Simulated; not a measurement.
# AlRh: random occupations of a lattice

The task, for AlRh: see how the arrangement of the elements on one lattice changes energy, volume and gap.

Program: an electronic-structure code. Level of theory: DFT PBE, scalar-relativistic, plane waves, PAW. These are calculated values, not measurements.

## Step 1: The system as given

The cell holds 16 atoms (Al8Rh8): a = 6.249 Å, b = 6.249 Å, c = 6.249 Å, α = 90.00°, β = 90.00°, γ = 90.00°.

The sites of an ideal bcc lattice, at a guessed lattice constant, take 8 Rh, 8 Al (sublattices apart by semicolons), with a shake of 0.02 Å. Warren-Cowley parameters of the first shell (negative: unlike neighbours preferred): Al-Rh -0.56. In a cell this small the draw can fall short of the order aimed at.

Coordinates:

```
Al Rh
1.0
     6.24880    0.00000    0.00000
     0.00000    6.24880    0.00000
     0.00000    0.00000    6.24880
Al Rh
8 8
Direct
  0.99784 0.00070 0.99611
  0.50160 0.00146 0.00427
  0.99624 0.49966 0.00405
  0.99944 0.00141 0.50267
  0.49647 0.50140 0.00291
  0.49867 0.99976 0.49768
  0.50284 0.49867 0.49799
  0.74387 0.74551 0.25338
  0.24689 0.24668 0.25457
  0.74898 0.24167 0.25353
  0.00253 0.49991 0.49716
  0.25147 0.74738 0.24666
  0.25454 0.24485 0.75186
  0.75259 0.24746 0.74326
  0.25199 0.75037 0.75242
  0.75779 0.74960 0.74467
```

## Step 2: Relaxation without symmetry, coarse mesh

Cell and atoms move without symmetry, on a coarse mesh with loose thresholds.

File input.yaml:

```yaml
crystal:
  lattice:
    - [6.24879976, 0.0, 0.0]
    - [0.0, 6.24879976, 0.0]
    - [0.0, 0.0, 6.24879976]
  atoms:
    - { symbol: Al, position: [0.9978359185, 0.0006971047, 0.9961141098] }
    - { symbol: Al, position: [0.501596723, 0.0014591312, 0.0042734723] }
    - { symbol: Al, position: [0.9962382638, 0.499659585, 0.0040518822] }
    - { symbol: Al, position: [0.9994448567, 0.0014110062, 0.5026695675] }
    - { symbol: Al, position: [0.4964697032, 0.5014025811, 0.0029056946] }
    - { symbol: Al, position: [0.4986650684, 0.9997603074, 0.4976761218] }
    - { symbol: Al, position: [0.5028416869, 0.4986726644, 0.4979856788] }
    - { symbol: Al, position: [0.7438689858, 0.7455077574, 0.2533796484] }
    - { symbol: Rh, position: [0.24688907, 0.2466844165, 0.2545715309] }
    - { symbol: Rh, position: [0.7489820618, 0.2416712049, 0.253531148] }
    - { symbol: Rh, position: [0.0025301429, 0.4999114155, 0.4971570232] }
    - { symbol: Rh, position: [0.2514723906, 0.7473836843, 0.2466614188] }
    - { symbol: Rh, position: [0.2545430795, 0.2448524433, 0.7518649291] }
    - { symbol: Rh, position: [0.7525917244, 0.247461293, 0.7432554332] }
    - { symbol: Rh, position: [0.2519856336, 0.7503694566, 0.7524187647] }
    - { symbol: Rh, position: [0.7577912478, 0.7495955959, 0.744673194] }
  symmetry: { detect: false }
basis:
  ecutwfc: 420
kpoints:
  mp_grid: { grid: [2, 2, 2], shift: [0.5, 0.5, 0.5] }
hamiltonian:
  xc: pbe
scf:
  occupations: { method: gaussian, width: 0.1 }
  lower_state_search: "off"
output:
  forces: true
  stress: true
  eigenvalues: true
relax:
  adjacent_minimum: "off"
  f_tol: 0.04
  max_steps: 50
  cell: { stress_tol: 0.3 }
```

Command:

```bash
dft run input.yaml --threads 4 --pin off --max-ram 9216MiB --backend cpu --events-out ev --progress --plain --runs-dir out
```

What it wrote, cut to the lines that bear on the results:

```text
Warning: RAYON_NUM_THREADS=4 ignored (pool sized by the plan → 4); use --threads N
[...]
Pseudopotentials: kind: paw
Pseudopotential: Al, paw, valence charge 3, recommended cutoff 420 eV (normal), Al.paw
Pseudopotential: Rh, paw, valence charge 17, recommended cutoff 420 eV (normal), Rh.paw
Functional definition: PBE
[...]
Crystal: 16 atoms, lattice volume = 244.000 Å³
Basis set: ecut = 420 eV, 4801 PW (Γ), exchange–correlation on 90×90×90 points (8 copies of the dense FFT grid, shifted against one another)
Bands: 96, of which v1, the nominal top of the filled ones, is band 80 counted from 1 (79 counted from 0)
Symmetry: 1 space group operations
k-points: 4 of 8 (time reversal used)
[...]
relax step   5: F+E_penalty+E_count = -55536.82562753 eV  Δ(F+E_penalty+E_count) = -1.093e-1 eV  max|allowed force component| = 1.242e-1 eV/Å  Δτ_max = 0.1208 Å  P = +0.037 GPa  Ω = 222.134 Å³  energy of the carried Pulay correction = +1.026e-2 eV  (6 SCF iters, dr2 threshold 1.60e-6 eV, accepted)
[...]
relax step   6: F+E_penalty+E_count = -55536.83082235 eV  Δ(F+E_penalty+E_count) = -5.195e-3 eV  max|allowed force component| = 3.124e-2 eV/Å  Δτ_max = 0.0186 Å  P = -0.046 GPa  Ω = 222.504 Å³  energy of the carried Pulay correction = +1.008e-2 eV  (6 SCF iters, dr2 threshold 9.63e-7 eV, accepted)
[...]
SCF iter   1: F=—  HF=-55536.831936 eV  |F-HF|=—  |Δ(HF+E_count)|=         —  Δρ=6.51e-4  dr2=7.21e-4  ethr=4.23e-7  ⟨swp⟩=2.0  Hψ=1565  notcnv=0
```

## Step 3: More of the same log: elements placed on the bcc lattice with unlike neighbours

Output, continued:

```text
preconditioner: auto → Resta (q_TF=auto, 2.582 Å⁻¹)  ε∞=15.8  [insulator: Δε(μ)=0.211 eV  Ē_g=6.333 eV  σ=0.100 eV  W_gap=0.86  n_scr=80 (ndim 8)  ℏωp=24.4 eV  f_vac=0.000  D(μ)=5.89/eV (n_scr^D=32)  ε∞_Penn≈15.8]
SCF iter   2: F=—  HF=-55536.831853 eV  |F-HF|=—  |Δ(HF+E_count)|=   8.25e-5  Δρ=3.43e-4  dr2=2.24e-4  ethr=4.23e-7  ⟨swp⟩=1.2  Hψ=385  notcnv=0
SCF iter   3: F=—  HF=-55536.831593 eV  |F-HF|=—  |Δ(HF+E_count)|=   2.60e-4  Δρ=5.63e-5  dr2=1.25e-5  ethr=1.40e-7  ⟨swp⟩=2.0  Hψ=488  notcnv=0
SCF iter   4: F=—  HF=-55536.831590 eV  |F-HF|=—  |Δ(HF+E_count)|=   2.94e-6  Δρ=1.78e-5  dr2=6.46e-7  ethr=7.83e-9  ⟨swp⟩=2.0  Hψ=474  notcnv=0
iter 5 did not close the SCF: its close was put off for the readings that it lacked (scf_convergence_deferred on its scf_iter line)
SCF iter   5: F=-55536.831590 eV  HF=-55536.831590 eV  |F-HF|=9.35e-8  |Δ(HF+E_count)|=   1.75e-7  Δρ=5.59e-6  dr2=1.17e-7  ethr=4.04e-10  ⟨swp⟩=2.0  Hψ=669  notcnv=0
SCF iter   6: F=-55536.831590 eV  HF=-55536.831590 eV  |F-HF|=8.03e-9  |Δ(HF+E_count)|=   2.00e-8  Δρ=1.38e-6  dr2=9.23e-9  ethr=7.32e-11  ⟨swp⟩=3.8  Hψ=1119  notcnv=0
SCF 7 converged in 6 iterations: F = -55536.831590 eV  dr2 = 9.23e-9
relax step   7: F+E_penalty+E_count = -55536.83159003 eV  Δ(F+E_penalty+E_count) = -7.677e-4 eV  max|allowed force component| = 2.984e-2 eV/Å  Δτ_max = 0.0078 Å  P = -0.043 GPa  Ω = 222.456 Å³  energy of the carried Pulay correction = +1.010e-2 eV  (6 SCF iters, dr2 threshold 2.60e-7 eV, accepted)
Initial wavefunctions: pseudopotential atomic-orbital guess (no wavefunctions were taken with the density)
iter 1 solved again at ethr=1.69e-6 eV; its pass at ethr=3.10e-3 eV (dr2=2.70e-3 eV) is discarded
SCF iter   1: F=—  HF=-55536.821831 eV  |F-HF|=—  |Δ(HF+E_count)|=         —  Δρ=2.28e-4  dr2=1.93e-5  ethr=1.69e-6  ⟨swp⟩=3.0  Hψ=2353  notcnv=0
preconditioner: auto → Resta (q_TF=auto, 2.582 Å⁻¹)  ε∞=15.8  [insulator: Δε(μ)=0.212 eV  Ē_g=6.333 eV  σ=0.100 eV  W_gap=0.87  n_scr=80 (ndim 8)  ℏωp=24.4 eV  f_vac=0.000  D(μ)=5.84/eV (n_scr^D=32)  ε∞_Penn≈15.8]
SCF iter   2: F=—  HF=-55536.821847 eV  |F-HF|=—  |Δ(HF+E_count)|=   1.64e-5  Δρ=1.13e-4  dr2=4.05e-6  ethr=1.20e-8  ⟨swp⟩=2.2  Hψ=702  notcnv=0
SCF iter   3: F=—  HF=-55536.821632 eV  |F-HF|=—  |Δ(HF+E_count)|=   2.15e-4  Δρ=1.50e-5  dr2=7.99e-8  ethr=2.53e-9  ⟨swp⟩=2.8  Hψ=703  notcnv=0
iter 4 did not close the SCF: its close was put off for the readings that it lacked (scf_convergence_deferred on its scf_iter line)
SCF iter   4: F=-55536.821633 eV  HF=-55536.821633 eV  |F-HF|=1.53e-9  |Δ(HF+E_count)|=   1.50e-7  Δρ=1.76e-6  dr2=2.23e-9  ethr=5.00e-11  ⟨swp⟩=2.0  Hψ=704  notcnv=0
iter 5 did not close the SCF: its close was put off for the readings that it lacked (scf_convergence_deferred on its scf_iter line)
SCF iter   5: F=-55536.821633 eV  HF=-55536.821633 eV  |F-HF|=4.37e-11  |Δ(HF+E_count)|=   1.89e-9  Δρ=3.19e-7  dr2=1.60e-10  ethr=1.40e-12  ⟨swp⟩=2.0  Hψ=676  notcnv=0
SCF iter   6: F=-55536.821633 eV  HF=-55536.821633 eV  |F-HF|=7.28e-12  |Δ(HF+E_count)|=  1.46e-11  Δρ=8.40e-8  dr2=1.29e-11  ethr=1.00e-12  ⟨swp⟩=1.8  Hψ=880  notcnv=0
SCF 8 converged in 6 iterations: F = -55536.821633 eV  dr2 = 1.29e-11
relax step   8: F+E_penalty+E_count = -55536.82163255 eV  Δ(F+E_penalty+E_count) = +9.957e-3 eV  max|allowed force component| = 3.021e-2 eV/Å  Δτ_max = 0.0000 Å  P = -0.055 GPa  Ω = 222.456 Å³  stress off target by 1.04e-1 GPa  SCF on the basis re-selected at this cell (its energy is not comparable with the rows above)  (6 SCF iters)
basis re-selected at this cell: Δ(F+E_penalty+E_count) = +9.957e-3 eV, ΔP = -0.012 GPa vs the last step (what re-selecting the basis moved, of the pressure what is left beyond the Pulay correction that the steps carried, after the strain that the cell walked since its last selection, with what the two solves' SCF thresholds leave and, on support functions, any second-order correction that the steps lacked; it is no measure of the basis error at this ecutwfc). This SCF's stress stands 1.04e-1 GPa from its target on what of the cell is left free (relax.cell.stress_tol is 3.00e-1 GPa) and its largest allowed force component is 3.02e-2 eV/Å (relax.f_tol is 4.00e-2 eV/Å): within both
SCF converged after 6 iterations
Free energy (F): -55536.821633 eV
Harris-Foulkes:  -55536.821633 eV  (|F-HF|=7.28e-12)
Internal energy: -55536.792413 eV  (E = F + TS)
E sigma→0 (E₀):  -55536.807023 eV
Entropy (-TS):   -0.029219 eV (-1.826 meV/atom)
Fermi energy:    15.808681 eV
--- Per-component energies (eV) ---
  E_band       = -1299.791310
  E_kinetic    = 4806.635882
  E_local      = -18476.898041  (includes V_loc(G=0)·N_el)
  E_nonlocal   = 2920.643852
  E_hartree    = 7068.628921
  E_xc         = -2106.945367
  E_vxc        = -2478.551476  (∫ρ·V_xc dr)
  E_paw        = -32440.794997  (= ΣΔE_a)
  E_vpaw       = -2208.886603  (= ΣTr[D̂ρ^β])
  E_aug_tail   = 0.007051  (compensation charges beyond the density's cutoff)
  E_ewald      = -17308.069715
  E_smearing   = -0.029219  (= −TS)
  E_closure    = -0.000000  (closes the sum)
  Σ components = -55536.821633   (vs F -55536.821633, Δ=0.00e0)
--- Forces (eV/Å), atoms counted from 1 ---
  atom   1  Al     0.00423565     0.00540465    -0.00497332
  atom   2  Al     0.01205974    -0.01266446     0.01230844
  atom   3  Al     0.01092217    -0.01141589    -0.01126319
  atom   4  Al     0.01179713     0.01176527     0.01162947
  atom   5  Al    -0.00431919    -0.00395949    -0.00470493
  atom   6  Al    -0.00479420     0.00451243     0.00407753
  atom   7  Al    -0.01080627    -0.01029782     0.00960024
  atom   8  Al    -0.03020488     0.02790361    -0.02865409
  atom   9  Rh    -0.00832929     0.00888743     0.01212831
  atom  10  Rh     0.00553759     0.00169606     0.00602455
  atom  11  Rh     0.01809028    -0.01295990     0.01558604
  atom  12  Rh     0.00068588    -0.00584497     0.00451023
  atom  13  Rh    -0.00970458     0.00969906    -0.00862786
  atom  14  Rh     0.00991787     0.00670537    -0.00618626
  atom  15  Rh    -0.01014518    -0.01321217    -0.01041340
  atom  16  Rh     0.00506022    -0.00622220    -0.00103872
  max |Σ_I F_I| component: 3.06e-6 eV/Å
--- Stress (GPa, compression-positive) ---
       -0.057251      -0.039003       0.025857
       -0.039003      -0.054123      -0.046527
        0.025857      -0.046527      -0.052591
  P = ⅓ Tr σ = -0.0547 GPa (-0.547 kbar)
--- Band table (eV) ---
  k-point 0: bands = ["-62.7368", "-62.7356", "-62.7351", "-62.7110", "-62.7060", "-62.7059", "-62.7007", "-62.4204", "-30.7221", "-30.7204", "-30.7193", "-30.7063", "-30.7060", "-30.7042", "-30.6974", "-30.6931", "-30.6898", "-30.6823", "-30.6644", "-30.6495", "-30.6404", "-30.6250", "-30.6164", "-30.6150", "-30.6124", "-30.5766", "-30.5678", "-30.5653", "-30.5409", "-30.3582", "-30.2797", "-30.2795", "6.1785", "7.7804", "8.1738", "8.3906", "9.0520", "9.2512", "9.7244", "10.3238", "10.6803", "10.8146", "10.9111", "11.0294", "11.2296", "11.4127", "11.4385", "11.6204", "11.7052", "11.8438", "11.9068", "12.0568", "12.1068", "12.3921", "12.4764", "12.6237", "12.6303", "12.7219", "12.7810", "12.8762", "12.9787", "13.0626", "13.1978", "13.3167", "13.4843", "13.5443", "13.5848", "13.7614", "13.8182", "13.8855", "13.9575", "13.9768", "14.1606", "14.2379", "14.2389", "14.4976", "14.6124", "14.8106", "15.0998", "15.7030", "15.9158", "16.2262", "16.6048", "16.6429", "17.0089", "17.1992", "18.4472", "18.5295", "18.7199", "19.4660", "19.5237", "19.8734", "20.3975", "20.4819", "20.8696", "20.9756"]
  k-point 1: bands = ["-62.7368", "-62.7354", "-62.7353", "-62.7110", "-62.7060", "-62.7059", "-62.7007", "-62.4204", "-30.7221", "-30.7204", "-30.7192", "-30.7062", "-30.7059", "-30.7041", "-30.6974", "-30.6933", "-30.6898", "-30.6822", "-30.6644", "-30.6495", "-30.6404", "-30.6249", "-30.6164", "-30.6151", "-30.6124", "-30.5766", "-30.5678", "-30.5654", "-30.5409", "-30.3582", "-30.2797", "-30.2795", "6.1787", "7.7801", "8.1733", "8.3904", "9.0522", "9.2515", "9.7247", "10.3239", "10.6803", "10.8147", "10.9112", "11.0293", "11.2296", "11.4128", "11.4384", "11.6204", "11.7051", "11.8439", "11.9067", "12.0565", "12.1067", "12.3916", "12.4759", "12.6233", "12.6305", "12.7217", "12.7811", "12.8757", "12.9787", "13.0626", "13.1977", "13.3169", "13.4845", "13.5442", "13.5857", "13.7614", "13.8185", "13.8857", "13.9578", "13.9771", "14.1609", "14.2379", "14.2391", "14.4976", "14.6126", "14.8101", "15.0997", "15.7035", "15.9155", "16.2266", "16.6052", "16.6428", "17.0092", "17.1991", "18.4459", "18.5285", "18.7194", "19.4653", "19.5224", "19.8729", "20.3964", "20.4823", "20.8699", "20.9765"]
  k-point 2: bands = ["-62.7371", "-62.7353", "-62.7351", "-62.7110", "-62.7060", "-62.7059", "-62.7007", "-62.4204", "-30.7210", "-30.7209", "-30.7196", "-30.7065", "-30.7065", "-30.6997", "-30.6996", "-30.6919", "-30.6885", "-30.6885", "-30.6647", "-30.6406", "-30.6398", "-30.6242", "-30.6242", "-30.6155", "-30.6154", "-30.5747", "-30.5658", "-30.5657", "-30.5416", "-30.3582", "-30.2795", "-30.2795", "6.1737", "7.9387", "8.1794", "8.1796", "9.2564", "9.2567", "9.5008", "10.1687", "10.7907", "10.7908", "11.1391", "11.1392", "11.2594", "11.3056", "11.3057", "11.7034", "11.7038", "11.9082", "11.9983", "11.9985", "12.0716", "12.2769", "12.3895", "12.3899", "12.4252", "12.6503", "12.6505", "12.8889", "13.1252", "13.2687", "13.2689", "13.4982", "13.4988", "13.6858", "13.8458", "13.8459", "13.8510", "13.9323", "13.9327", "14.0270", "14.1173", "14.1178", "14.2690", "14.3425", "14.3426", "15.2423", "15.2424", "15.6254", "15.9833", "15.9839", "16.5892", "16.6986", "16.8182", "16.8186", "18.4997", "18.5002", "18.8997", "19.4179", "19.4182", "19.5179", "20.3094", "20.3096", "21.0096", "21.4898"]
  k-point 3: bands = ["-62.7368", "-62.7355", "-62.7352", "-62.7110", "-62.7060", "-62.7059", "-62.7007", "-62.4204", "-30.7221", "-30.7204", "-30.7193", "-30.7063", "-30.7059", "-30.7042", "-30.6974", "-30.6932", "-30.6898", "-30.6823", "-30.6644", "-30.6495", "-30.6404", "-30.6249", "-30.6164", "-30.6151", "-30.6124", "-30.5766", "-30.5678", "-30.5654", "-30.5409", "-30.3582", "-30.2797", "-30.2795", "6.1786", "7.7802", "8.1735", "8.3905", "9.0521", "9.2514", "9.7246", "10.3239", "10.6804", "10.8146", "10.9112", "11.0293", "11.2296", "11.4127", "11.4385", "11.6204", "11.7052", "11.8438", "11.9067", "12.0566", "12.1067", "12.3918", "12.4761", "12.6235", "12.6304", "12.7218", "12.7810", "12.8759", "12.9787", "13.0626", "13.1977", "13.3168", "13.4845", "13.5443", "13.5853", "13.7615", "13.8184", "13.8856", "13.9576", "13.9771", "14.1608", "14.2379", "14.2391", "14.4977", "14.6125", "14.8104", "15.0997", "15.7034", "15.9156", "16.2264", "16.6051", "16.6428", "17.0092", "17.1991", "18.4463", "18.5290", "18.7196", "19.4656", "19.5229", "19.8730", "20.3967", "20.4824", "20.8697", "20.9763"]
--- Relaxed structure (7 steps of the walk, 7 accepted, 1 SCFs on fresh bases) ---
  F+E_penalty+E_count = -55536.82163255 eV   max|allowed force component| = 3.021e-2 eV/Å   (the final SCF, on the basis selected at the relaxed cell)
  cell:  # Å, volume = 222.4556 Å³
    - [6.059214478609246, 0.0006670744427843128, -0.00021144026705079835]
    - [0.0006670744427843128, 6.059260483791738, 0.0009384581081412612]
    - [-0.00021144026705079835, 0.0009384581081412612, 6.059090191642698]
  atoms:
    - { symbol: Al, position: [1.0207826025380915, 0.005399219956803747, 0.993329614798044] }
    - { symbol: Al, position: [0.48268437056065056, 0.01611184833770961, -0.01736319978387712] }
    - { symbol: Al, position: [1.0077461164039878, 0.4910424261939726, 0.014905157547230931] }
    - { symbol: Al, position: [1.0077247153084155, -0.016216192365398993, 0.507690639767733] }
    - { symbol: Al, position: [0.4933529812003626, 0.4779853464703916, -0.0066695594372433555] }
    - { symbol: Al, position: [0.4933701290088057, 1.005415597434313, 0.5207362307561461] }
    - { symbol: Al, position: [0.5149135418677704, 0.49102822324750606, 0.507723335193801] }
    - { symbol: Al, position: [0.7246749281245899, 0.774099785896423, 0.22462955650030622] }
    - { symbol: Rh, position: [0.2552832499318009, 0.24346578051111623, 0.25501478512634795] }
    - { symbol: Rh, position: [0.7539957714401789, 0.20623623396203053, 0.2539325918475884] }
    - { symbol: Rh, position: [-0.05207137912450021, 0.5507176169361963, 0.4479524738619405] }
    - { symbol: Rh, position: [0.2924759763061262, 0.7447794847624647, 0.25399666272410387] }
    - { symbol: Rh, position: [0.2443807636756966, 0.25439747265550794, 0.7443190877312601] }
    - { symbol: Rh, position: [0.7550967096834013, 0.24350261923563157, 0.7552167224892435] }
    - { symbol: Rh, position: [0.25532346582878596, 0.7437377574749475, 0.7552959817334501] }
    - { symbol: Rh, position: [0.7540126141458361, 0.7447964266903842, 0.7924795364439253] }
```

Run time: 33 s. Hardware: 4 threads of Arm Neoverse V1, shared host; peak memory 0.72 GiB.

Relaxation path:

```tsv
step	energy from step 1 (eV/cell)	largest force component (eV/Å)	pressure (GPa)	volume (Å³)
1	0.0000	0.7735	-13.97	244.00
2	-1.6652	0.7274	4.54	216.47
3	-2.0236	0.5883	0.69	220.67
4	-2.3600	0.2689	0.31	221.29
5	-2.4693	0.1242	0.04	222.13
6	-2.4745	0.0312	-0.05	222.50
7	-2.4753	0.0298	-0.04	222.46
8	-2.4653	0.0302	-0.05	222.46
```

Step 1 is the start. Step 8 repeats the geometry before on a plane-wave basis chosen anew for that cell, so the energy can jump there without any move; the table keeps such jumps.

| input's cell | before | after | change |
| --- | --- | --- | --- |
| a (Å) | 6.249 | 6.059 | -3.0 % |
| b (Å) | 6.249 | 6.059 | -3.0 % |
| c (Å) | 6.249 | 6.059 | -3.0 % |
| α (°) | 90.00 | 89.98 | -0.02° |
| γ (°) | 90.00 | 89.99 | -0.01° |
| volume (Å³/atom) | 15.25 | 13.90 | -8.8 % |

The atom that moved most is Rh11, by 0.54 Å, apart from the change of the cell.

(Part 1 of 4 ends here.)
